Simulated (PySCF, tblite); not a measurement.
# C₅H₈N₂: deprotonation, NMR shifts, part 2 of 4

tblite 0.8.0 and PySCF 2.14.0. Atoms count from 0. Earlier steps stand in the parts before.

## Step 12: Geometry optimisation with GFN2-xTB

This step treats C5H7N2−, `C=C1C=C(C)[N-]N1`.

What the job is given:

```
{"job": {"kind": "relax", "xc": "GFN2-xTB", "basis": "xTB"}, "charge": -1, "multiplicity": 1}
C      2.663500    -0.103500     0.016000
C      1.170400     0.179400    -0.028900
C      0.131000    -0.770500     0.036900
C     -1.043800     0.014600    -0.032500
C     -2.487600    -0.371300     0.015600
N     -0.625200     1.282500    -0.081000
N      0.714400     1.417600    -0.082100
H      3.211800     0.854100    -0.079300
H      2.959300    -0.578700     0.966700
H      2.937500    -0.773800    -0.791000
H      0.170700    -1.851300     0.081700
H     -3.131200     0.509500    -0.140400
H     -2.780500    -0.828500     0.977900
H     -1.182000     2.112500    -0.130300
```

Standard output:

```text
step      E/eV     max force
  0    -550.45411    4.085
  1    -550.64942    0.934
  2    -550.69566    0.797
  3    -550.74184    0.721
  4    -550.78579    0.755
  5    -550.83453    0.605
  6    -550.87808    0.592
  7    -550.91836    0.571
  8    -550.96129    0.583
  9    -550.99188    0.545
 10    -551.02093    0.476
 11    -551.04923    0.420
 12    -551.05825    1.267
 13    -551.08565    0.338
 14    -551.09760    0.292
 15    -551.11242    0.268
 16    -551.11798    0.202
 17    -551.12241    0.176
 18    -551.12460    0.124
 19    -551.12627    0.099
 20    -551.12713    0.071
 21    -551.12788    0.080
 22    -551.12872    0.102
 23    -551.12956    0.079
 24    -551.13018    0.081
 25    -551.13075    0.072
 26    -551.13148    0.098
 27    -551.13242    0.114
 28    -551.13332    0.081
 29    -551.13398    0.061
 30    -551.13449    0.071
 31    -551.13501    0.076
 32    -551.13555    0.070
 33    -551.13597    0.060
 34    -551.13632    0.054
 35    -551.13679    0.081
 36    -551.13751    0.116
 37    -551.13846    0.123
 38    -551.13951    0.107
 39    -551.14046    0.072
 40    -551.14115    0.069
 41    -551.14172    0.058
 42    -551.14216    0.064
 43    -551.14246    0.065
 44    -551.14268    0.068
 45    -551.14296    0.049
 46    -551.14333    0.057
 47    -551.14351    0.046
 48    -551.14371    0.038
 49    -551.14385    0.030
 50    -551.14398    0.032
 51    -551.14407    0.027
 52    -551.14414    0.024
 53    -551.14420    0.024
 54    -551.14425    0.023
 55    -551.14429    0.019
 56    -551.14431    0.008
```

The steps of the relaxation: (not every step is listed)

| step | energy from step 0 (eV) | largest force (eV/Å) |
| --- | --- | --- |
| 0 | 0.0000 | 4.0850 |
| 1 | -0.1953 | 0.9335 |
| 2 | -0.2415 | 0.7968 |
| 3 | -0.2877 | 0.7205 |
| 4 | -0.3317 | 0.7551 |
| 5 | -0.3804 | 0.6051 |
| 6 | -0.4240 | 0.5924 |
| 7 | -0.4642 | 0.5712 |
| 8 | -0.5072 | 0.5827 |
| 12 | -0.6041 | 1.2675 |
| 16 | -0.6639 | 0.2016 |
| 20 | -0.6730 | 0.0705 |
| 24 | -0.6761 | 0.0807 |
| 28 | -0.6792 | 0.0814 |
| 32 | -0.6814 | 0.0701 |
| 36 | -0.6834 | 0.1157 |
| 40 | -0.6870 | 0.0687 |
| 44 | -0.6886 | 0.0677 |
| 48 | -0.6896 | 0.0376 |
| 51 | -0.6900 | 0.0267 |
| 52 | -0.6900 | 0.0237 |
| 53 | -0.6901 | 0.0244 |
| 54 | -0.6901 | 0.0228 |
| 55 | -0.6902 | 0.0188 |
| 56 | -0.6902 | 0.0075 |

Close pairs (by a distance rule), those that changed most:

| bond | before (Å) | after (Å) | change (Å) |
| --- | --- | --- | --- |
| C3–C4 | 1.495 | 1.362 | -0.133 |
| C3–N5 | 1.336 | 1.391 | +0.055 |
| N5–N6 | 1.346 | 1.396 | +0.049 |
| C4–H12 | 1.105 | 1.078 | -0.027 |
| C0–C1 | 1.520 | 1.499 | -0.021 |
| C1–C2 | 1.410 | 1.389 | -0.021 |
| C4–H11 | 1.102 | 1.081 | -0.021 |
| C0–H7 | 1.108 | 1.089 | -0.018 |

The end geometry stands in the next job.

## Step 13: Harmonic vibrations with GFN2-xTB

What the job is given:

```
{"job": {"kind": "ir", "xc": "GFN2-xTB", "basis": "xTB"}, "charge": -1, "multiplicity": 1}
C      2.625380    -0.138385    -0.014836
C      1.167140     0.208391     0.015979
C      0.111104    -0.674453     0.198919
C     -1.080246     0.099328     0.134359
C     -2.398624    -0.239831     0.183294
N     -0.613046     1.404403     0.023013
N      0.771238     1.468701    -0.142676
H      3.216833     0.766406    -0.147850
H      2.929858    -0.624618     0.915652
H      2.842706    -0.824586    -0.837906
H      0.173447    -1.743792     0.317999
H     -3.179118     0.504637     0.110316
H     -2.705890    -1.254473     0.378872
H     -1.152436     2.140885    -0.405703
```

Standard output:

```text
mode    cm-1     km/mol
  1      56.8      0.04
  2     173.4      1.56
  3     258.3      5.96
  4     300.5     23.08
  5     358.5    121.95
  6     385.6      9.27
  7     404.7     34.15
  8     558.5      7.44
  9     565.3      1.38
 10     605.7     13.84
 11     608.4      2.60
 12     668.8      0.54
 13     745.4      5.59
 14     945.0      9.84
 15     977.2     14.07
 16     996.2     30.79
 17    1011.8     30.25
 18    1029.1      8.24
 19    1112.2     52.56
 20    1152.5     13.98
 21    1255.8     20.33
 22    1313.8     26.95
 23    1380.6      7.69
 24    1437.7     40.39
 25    1480.3     19.04
 26    1496.9     73.38
 27    1500.2      0.32
 28    1528.5    126.90
 29    1666.9    429.13
 30    2936.5    105.82
 31    2956.0     98.12
 32    3009.4     74.33
 33    3024.4    192.03
 34    3059.7     25.74
 35    3070.1    288.79
 36    3411.0     40.38
ZPE 283.765  H(298)-E 305.477  G(298)-E 203.277 kJ/mol  S 342.78 J/(mol K)
```

Which atoms move in the most intense modes:

| cm⁻¹ | km/mol | atoms |
| --- | --- | --- |
| 358 | 122.0 | H13 35 %, N5 20 %, H11 13 %, H12 11 % |
| 1528 | 126.9 | C1 40 %, H9 14 %, H8 14 %, N6 14 % |
| 1667 | 429.1 | C3 61 %, C4 26 % |
| 2936 | 105.8 | H9 53 %, H8 38 % |
| 2956 | 98.1 | H8 55 %, H9 40 % |
| 3009 | 74.3 | H7 93 % |
| 3024 | 192.0 | H11 92 % |
| 3070 | 288.8 | H10 64 %, H12 28 % |

## Step 14: Geometry optimisation at PBE0-D3(BJ)/ma-def2-SVP

This step treats C₅H₇N₂−, `C=C1C=C(C)[N-]N1`.

Settings changed since step 13:

```diff
@@ -1,2 +1,2 @@
-{"job": {"kind": "ir", "xc": "GFN2-xTB", "basis": "xTB"}, "charge": -1, "multiplicity": 1}
+{"job": {"xc": "PBE0", "basis": "ma-def2-SVP", "d3": "d3bj", "grid": 1, "kind": "geom"}, "charge": -1, "multiplicity": 1}
 C      2.625380    -0.138385    -0.014836
```

Standard output:

```text
step   0  E = -303.66314345  max force = 0.022135
step   1  E = -303.66593413  max force = 0.003381
step   2  E = -303.66605461  max force = 0.001198
step   3  E = -303.66611083  max force = 0.001955
step   4  E = -303.66614640  max force = 0.001283
step   5  E = -303.66615774  max force = 0.000183
optimisation converged
```

Run time: 54 s. Hardware: 1 thread of Arm Neoverse V1, shared host; peak memory 0.62 GiB.

Relaxation path:

| step | energy from step 0 (eV) | largest force component (eV/Å) |
| --- | --- | --- |
| 0 | 0.0000 | 1.1382 |
| 1 | -0.0759 | 0.1739 |
| 2 | -0.0792 | 0.0616 |
| 3 | -0.0807 | 0.1005 |
| 4 | -0.0817 | 0.0660 |
| 5 | -0.0820 | 0.0094 |

Close pairs (by a distance rule), those that changed most:

| bond | before (Å) | after (Å) | change (Å) |
| --- | --- | --- | --- |
| C3–C4 | 1.362 | 1.397 | +0.035 |
| N5–N6 | 1.396 | 1.370 | -0.026 |
| C1–C2 | 1.389 | 1.410 | +0.021 |
| C4–H12 | 1.078 | 1.091 | +0.013 |
| C4–H11 | 1.081 | 1.093 | +0.012 |
| C2–H10 | 1.078 | 1.089 | +0.011 |
| C0–H8 | 1.093 | 1.104 | +0.011 |
| C0–H7 | 1.089 | 1.100 | +0.011 |

The next job starts from the end point, and lists it.

| at the end point | value |
| --- | --- |
| rotational constants (GHz, main isotopes) | 7.444, 2.036, 1.615 |

## Step 15: Single point (C5H7N2−, C=C1C=C(C)[N-]N1, multiplicity 1): wB97X-D3(BJ)/ma-def2-TZVP

Geometry: PBE0-D3(BJ)/ma-def2-SVP.

What the job is given:

```
{"job": {"kind": "sp", "xc": "wB97X", "basis": "ma-def2-TZVP", "d3": "d3bj", "grid": 2}, "charge": -1, "multiplicity": 1}
C      2.646932    -0.088748     0.037140
C      1.180859     0.205283     0.020944
C      0.116371    -0.708171     0.159649
C     -1.086565     0.060121     0.083738
C     -2.442181    -0.274488     0.137066
N     -0.601972     1.343641    -0.073827
N      0.761881     1.456109    -0.129782
H      3.212402     0.835914    -0.152450
H      2.971078    -0.497437     1.010544
H      2.922841    -0.829661    -0.733209
H      0.180405    -1.786504     0.298250
H     -3.217345     0.495413     0.093269
H     -2.748300    -1.310606     0.287630
H     -1.165971     2.164651    -0.221908
```

Standard output:

```text
coarse grid: 11896 points
cycle   1  E = -304.4052819995  dE =  1.386e+00  |g| = 4.897e-01  |ddm| = 3.392e+00
cycle   2  E = -304.4506345651  dE = -4.535e-02  |g| = 3.757e-01  |ddm| = 1.625e+00
cycle   3  E = -304.4812444856  dE = -3.061e-02  |g| = 5.601e-02  |ddm| = 4.013e-01
cycle   4  E = -304.4819425815  dE = -6.981e-04  |g| = 3.398e-02  |ddm| = 1.475e-01
cycle   5  E = -304.4822025291  dE = -2.599e-04  |g| = 7.168e-03  |ddm| = 6.316e-02
cycle   6  E = -304.4822273774  dE = -2.485e-05  |g| = 3.938e-03  |ddm| = 3.605e-02
cycle   7  E = -304.4822335947  dE = -6.217e-06  |g| = 1.289e-03  |ddm| = 1.813e-02
final grid: 115632 points
cycle   8  E = -304.4592988088  dE = -5.156e-05  |g| = 2.931e-03  |ddm| = 1.008e-01
cycle   9  E = -304.4593001433  dE = -1.334e-06  |g| = 2.216e-03  |ddm| = 2.048e-02
cycle  10  E = -304.4593011495  dE = -1.006e-06  |g| = 5.312e-04  |ddm| = 5.805e-03
cycle  11  E = -304.4593012314  dE = -8.189e-08  |g| = 2.921e-04  |ddm| = 7.088e-03
cycle  12  E = -304.4593012607  dE = -2.935e-08  |g| = 6.311e-05  |ddm| = 4.347e-03
cycle  13  E = -304.4593012659  dE = -5.198e-09  |g| = 4.227e-05  |ddm| = 4.141e-03
converged SCF energy = -304.4593012659
```

Wall time 21 s (1 thread of Arm Neoverse V1, shared host); peak memory 1.1 GiB.

## Step 16: Single point (C₅H₇N₂ radical): wB97X-D3(BJ)/ma-def2-TZVP

Geometry: PBE0-D3(BJ)/ma-def2-SVP, that of another charge or spin state.

Settings changed since step 15:

```diff
@@ -1,2 +1,2 @@
-{"job": {"kind": "sp", "xc": "wB97X", "basis": "ma-def2-TZVP", "d3": "d3bj", "grid": 2}, "charge": -1, "multiplicity": 1}
+{"job": {"kind": "sp", "xc": "wB97X", "basis": "ma-def2-TZVP", "d3": "d3bj", "grid": 2}, "charge": 0, "multiplicity": 2}
 C      2.646932    -0.088748     0.037140
```

Standard output:

```text
final grid: 115632 points
cycle   1  E = -304.4141332639  dE = -2.741e-02  |g| = 1.640e-01  |ddm| = 7.144e-01
cycle   2  E = -304.4215942081  dE = -7.461e-03  |g| = 1.157e-01  |ddm| = 2.800e-01
cycle   3  E = -304.4282528841  dE = -6.659e-03  |g| = 2.195e-02  |ddm| = 1.030e-01
cycle   4  E = -304.4286564562  dE = -4.036e-04  |g| = 1.076e-02  |ddm| = 2.955e-02
cycle   5  E = -304.4289623916  dE = -3.059e-04  |g| = 5.139e-03  |ddm| = 3.873e-02
cycle   6  E = -304.4290021027  dE = -3.971e-05  |g| = 2.028e-03  |ddm| = 1.007e-02
cycle   7  E = -304.4290105409  dE = -8.438e-06  |g| = 7.319e-04  |ddm| = 7.363e-03
cycle   8  E = -304.4290115534  dE = -1.013e-06  |g| = 4.404e-04  |ddm| = 2.439e-03
cycle   9  E = -304.4290118829  dE = -3.295e-07  |g| = 2.184e-04  |ddm| = 1.016e-03
cycle  10  E = -304.4290120058  dE = -1.229e-07  |g| = 1.530e-04  |ddm| = 5.105e-04
cycle  11  E = -304.4290120983  dE = -9.252e-08  |g| = 7.219e-05  |ddm| = 6.246e-04
cycle  12  E = -304.4290121219  dE = -2.356e-08  |g| = 3.386e-05  |ddm| = 3.028e-04
cycle  13  E = -304.4290121276  dE = -5.703e-09  |g| = 2.392e-05  |ddm| = 1.523e-04
converged SCF energy = -304.4290121276
```

Wall time 43 s (1 thread of Arm Neoverse V1, shared host); peak memory 1.5 GiB.

## Step 17: Single point (C₅H₇N₂−, C=C1C=C(C)[N-]N1, multiplicity 1): wB97X-D3(BJ)/ma-def2-TZVP in cyclohexane

Geometry: PBE0-D3(BJ)/ma-def2-SVP.

Settings changed since step 16:

```diff
@@ -1,2 +1,2 @@
-{"job": {"kind": "sp", "xc": "wB97X", "basis": "ma-def2-TZVP", "d3": "d3bj", "grid": 2}, "charge": 0, "multiplicity": 2}
+{"job": {"kind": "sp", "xc": "wB97X", "basis": "ma-def2-TZVP", "d3": "d3bj", "grid": 2, "solvent": "cyclohexane"}, "charge": -1, "multiplicity": 1}
 C      2.646932    -0.088748     0.037140
```

Standard output:

```text
final grid: 115632 points
cycle   1  E = -304.5041149596  dE = -6.538e-04  |g| = 1.687e-02  |ddm| = 5.279e-01
cycle   2  E = -304.5041817731  dE = -6.681e-05  |g| = 1.216e-02  |ddm| = 1.119e-01
cycle   3  E = -304.5042183029  dE = -3.653e-05  |g| = 2.469e-03  |ddm| = 2.541e-02
cycle   4  E = -304.5042210162  dE = -2.713e-06  |g| = 1.504e-03  |ddm| = 2.091e-02
cycle   5  E = -304.5042218373  dE = -8.211e-07  |g| = 3.221e-04  |ddm| = 8.872e-03
cycle   6  E = -304.5042218865  dE = -4.917e-08  |g| = 1.274e-04  |ddm| = 2.464e-03
cycle   7  E = -304.5042218977  dE = -1.116e-08  |g| = 4.651e-05  |ddm| = 1.416e-03
cycle   8  E = -304.5042218993  dE = -1.592e-09  |g| = 1.661e-05  |ddm| = 5.984e-04
converged SCF energy = -304.5042218993
```

Run time: 19 s. Hardware: 1 thread of Arm Neoverse V1, shared host; peak memory 1.5 GiB.

## Step 18: Relaxing the molecule with GFN2-xTB

This step treats C₅H₇N₂−, `C=C1C=C(C)N[N-]1`.

What the job is given:

```
{"job": {"kind": "relax", "xc": "GFN2-xTB", "basis": "xTB"}, "charge": -1, "multiplicity": 1}
C      2.663500    -0.103500     0.016000
C      1.170400     0.179400    -0.028900
C      0.131000    -0.770500     0.036900
C     -1.043800     0.014600    -0.032500
C     -2.487600    -0.371300     0.015600
N     -0.625200     1.282500    -0.081000
N      0.714400     1.417600    -0.082100
H      2.961700    -0.562800     0.972900
H      2.955900    -0.777900    -0.797500
H      0.168300    -1.850000     0.093900
H     -2.728100    -1.088100    -0.802700
H     -3.131200     0.509500    -0.140400
H     -2.780500    -0.828500     0.977900
H     -1.182000     2.112500    -0.130300
```

Standard output:

```text
step      E/eV     max force
  0    -549.05774    3.017
  1    -549.21351    1.004
  2    -549.25373    0.675
  3    -549.27625    0.435
  4    -549.28884    0.356
  5    -549.29701    0.288
  6    -549.30662    0.385
  7    -549.32128    0.520
  8    -549.34518    0.674
  9    -549.38386    0.900
 10    -549.43610    1.065
 11    -549.51794    1.145
 12    -549.66091    1.341
 13    -549.78617    0.987
 14    -549.89187    0.817
 15    -549.90744    1.859
 16    -550.01640    1.358
 17    -550.10991    0.815
 18    -550.20937    0.695
 19    -550.28739    1.307
 20    -550.33743    0.940
 21    -550.38662    0.952
 22    -550.42197    0.378
 23    -550.43730    0.302
 24    -550.45026    0.297
 25    -550.46450    0.252
 26    -550.47411    0.241
 27    -550.47966    0.190
 28    -550.48475    0.202
 29    -550.49056    0.200
 30    -550.49701    0.170
 31    -550.50153    0.170
 32    -550.50488    0.172
 33    -550.50907    0.155
 34    -550.51366    0.161
 35    -550.51804    0.156
 36    -550.52132    0.156
 37    -550.52356    0.102
 38    -550.52515    0.112
 39    -550.52652    0.127
 40    -550.52795    0.131
 41    -550.52960    0.128
 42    -550.53143    0.114
 43    -550.53305    0.079
 44    -550.53415    0.081
 45    -550.53488    0.074
 46    -550.53549    0.058
 47    -550.53607    0.050
 48    -550.53656    0.042
 49    -550.53691    0.042
 50    -550.53713    0.031
 51    -550.53727    0.028
 52    -550.53739    0.028
 53    -550.53753    0.027
 54    -550.53768    0.029
 55    -550.53781    0.024
 56    -550.53789    0.019
 57    -550.53795    0.021
 58    -550.53801    0.022
 59    -550.53807    0.020
 60    -550.53814    0.022
 61    -550.53820    0.020
 62    -550.53825    0.021
 63    -550.53831    0.019
 64    -550.53835    0.015
 65    -550.53838    0.013
 66    -550.53840    0.015
 67    -550.53845    0.021
 68    -550.53851    0.025
 69    -550.53857    0.023
 70    -550.53862    0.018
 71    -550.53866    0.018
 72    -550.53870    0.017
 73    -550.53875    0.020
 74    -550.53880    0.023
 75    -550.53886    0.022
 76    -550.53893    0.026
 77    -550.53905    0.034
 78    -550.53927    0.048
 79    -550.53961    0.055
 80    -550.54007    0.062
 81    -550.54067    0.069
 82    -550.54141    0.070
 83    -550.54229    0.057
 84    -550.51526    0.734
 85    -550.54277    0.041
 86    -550.54301    0.038
 87    -550.54373    0.085
 88    -550.54404    0.057
 89    -550.54441    0.049
 90    -550.54482    0.110
 91    -550.54527    0.054
 92    -550.54564    0.047
 93    -550.53886    0.431
 94    -550.54668    0.062
 95    -550.54717    0.050
 96    -550.52974    0.633
 97    -550.54769    0.045
 98    -550.54808    0.036
 99    -550.54632    0.271
100    -550.54877    0.025
101    -550.54905    0.023
102    -550.54924    0.073
103    -550.54938    0.041
104    -550.54948    0.021
105    -550.54967    0.020
106    -550.54970    0.020
107    -550.54972    0.013
108    -550.54976    0.014
109    -550.54980    0.024
110    -550.54983    0.016
111    -550.54984    0.009
```

The steps of the relaxation: (not every step is listed)

| step | energy from step 0 (eV) | largest force (eV/Å) |
| --- | --- | --- |
| 0 | 0.0000 | 3.0166 |
| 1 | -0.1558 | 1.0037 |
| 2 | -0.1960 | 0.6750 |
| 3 | -0.2185 | 0.4351 |
| 4 | -0.2311 | 0.3561 |
| 5 | -0.2393 | 0.2882 |
| 6 | -0.2489 | 0.3852 |
| 7 | -0.2635 | 0.5198 |
| 8 | -0.2874 | 0.6738 |
| 17 | -1.0522 | 0.8154 |
| 26 | -1.4164 | 0.2406 |
| 35 | -1.4603 | 0.1562 |
| 44 | -1.4764 | 0.0807 |
| 53 | -1.4798 | 0.0274 |
| 62 | -1.4805 | 0.0214 |
| 71 | -1.4809 | 0.0177 |
| 80 | -1.4823 | 0.0618 |
| 89 | -1.4867 | 0.0491 |
| 98 | -1.4903 | 0.0357 |
| 106 | -1.4920 | 0.0199 |
| 107 | -1.4920 | 0.0132 |
| 108 | -1.4920 | 0.0137 |
| 109 | -1.4921 | 0.0239 |
| 110 | -1.4921 | 0.0164 |
| 111 | -1.4921 | 0.0091 |

Distances of close pairs at the start and the end, largest changes first:

| bond | before (Å) | after (Å) | change (Å) |
| --- | --- | --- | --- |
| C0–C1 | 1.520 | 1.366 | -0.155 |
| C2–C3 | 1.415 | 1.357 | -0.058 |
| N5–N6 | 1.346 | 1.399 | +0.053 |
| C1–C2 | 1.410 | 1.456 | +0.046 |
| C1–N6 | 1.321 | 1.365 | +0.045 |
| C3–N5 | 1.336 | 1.373 | +0.037 |
| C4–H10 | 1.114 | 1.089 | -0.025 |
| C0–H7 | 1.103 | 1.079 | -0.024 |

The final coordinates are the input of the step that follows.

## Step 19: Vibrational analysis with GFN2-xTB

What the job is given:

```
{"job": {"kind": "ir", "xc": "GFN2-xTB", "basis": "xTB"}, "charge": -1, "multiplicity": 1}
C      2.518781    -0.302926    -0.003819
C      1.211153     0.081167     0.085460
C      0.063788    -0.778255    -0.166457
C     -1.046224    -0.017760     0.007019
C     -2.499987    -0.348406    -0.111932
N     -0.638856     1.218060     0.444992
N      0.755411     1.326696     0.408829
H      3.331386     0.375083     0.205272
H      2.777356    -1.324951    -0.246772
H      0.096709    -1.825040    -0.423376
H     -2.619173    -1.373495    -0.460377
H     -3.002275     0.318441    -0.820533
H     -3.005880    -0.249865     0.853218
H     -1.155374     2.064731     0.246422
```

Standard output:

```text
mode    cm-1     km/mol
  1      88.3      0.01
  2     169.7      3.77
  3     253.3      5.75
  4     261.7      9.84
  5     359.4     32.93
  6     388.2     25.19
  7     409.3    182.66
  8     508.2      5.22
  9     574.3      3.16
 10     603.1      0.54
 11     633.7     12.07
 12     727.2     12.62
 13     739.4      9.65
 14     932.2     10.96
 15     961.3     41.64
 16     982.8     10.00
 17    1014.5     11.47
 18    1028.1      6.87
 19    1095.3     57.18
 20    1147.1     12.50
 21    1204.1      4.55
 22    1315.0     25.51
 23    1388.5     24.90
 24    1390.8      9.14
 25    1427.0     91.20
 26    1498.0      0.11
 27    1505.4      0.45
 28    1588.2     33.40
 29    1659.5    310.48
 30    2916.9    101.49
 31    2943.0    121.11
 32    3008.9     55.05
 33    3010.3    159.27
 34    3052.0    215.26
 35    3064.0    162.83
 36    3348.3     73.64
ZPE 282.299  H(298)-E 304.013  G(298)-E 201.747 kJ/mol  S 343.00 J/(mol K)
```

Which atoms move in the most intense modes:

| cm⁻¹ | km/mol | atoms |
| --- | --- | --- |
| 409 | 182.7 | H13 69 %, N5 20 % |
| 1427 | 91.2 | H8 44 %, H7 37 % |
| 1660 | 310.5 | C1 41 %, C3 18 %, C2 17 %, C0 16 % |
| 2917 | 101.5 | H11 66 %, H12 26 % |
| 2943 | 121.1 | H12 68 %, H11 27 % |
| 3010 | 159.3 | H8 48 %, H10 43 % |
| 3052 | 215.3 | H7 92 % |
| 3064 | 162.8 | H9 90 % |

## Step 20: Geometry optimisation at PBE0-D3(BJ)/ma-def2-SVP

This step treats C₅H₇N₂−, `C=C1C=C(C)N[N-]1`.

Settings changed since step 19:

```diff
@@ -1,2 +1,2 @@
-{"job": {"kind": "ir", "xc": "GFN2-xTB", "basis": "xTB"}, "charge": -1, "multiplicity": 1}
+{"job": {"xc": "PBE0", "basis": "ma-def2-SVP", "d3": "d3bj", "grid": 1, "kind": "geom"}, "charge": -1, "multiplicity": 1}
 C      2.518781    -0.302926    -0.003819
```

Standard output:

```text
step   0  E = -303.64011918  max force = 0.025116
step   1  E = -303.64232057  max force = 0.002743
step   2  E = -303.64235725  max force = 0.000342
step   3  E = -303.64236059  max force = 0.000172
optimisation converged
```

Run time: 36 s. Hardware: 1 thread of Arm Neoverse V1, shared host; peak memory 0.62 GiB.

Along the way:

| step | energy from step 0 (eV) | largest force component (eV/Å) |
| --- | --- | --- |
| 0 | 0.0000 | 1.2915 |
| 1 | -0.0599 | 0.1411 |
| 2 | -0.0609 | 0.0176 |
| 3 | -0.0610 | 0.0088 |

Close pairs (by a distance rule), those that changed most:

| bond | before (Å) | after (Å) | change (Å) |
| --- | --- | --- | --- |
| C0–C1 | 1.366 | 1.403 | +0.037 |
| N5–N6 | 1.399 | 1.384 | -0.015 |
| C0–H7 | 1.079 | 1.092 | +0.013 |
| C2–C3 | 1.357 | 1.369 | +0.012 |
| C2–H9 | 1.078 | 1.090 | +0.012 |
| C0–H8 | 1.082 | 1.093 | +0.011 |
| C4–H11 | 1.095 | 1.106 | +0.011 |
| C4–H12 | 1.094 | 1.104 | +0.010 |

The end geometry stands in the next job.

| at the end point | value |
| --- | --- |
| point group (found at 0.08 Å tolerance) | C1 |
| rotational constants (GHz, main isotopes) | 7.204, 2.048, 1.613 |

[end of part 2 of 4]
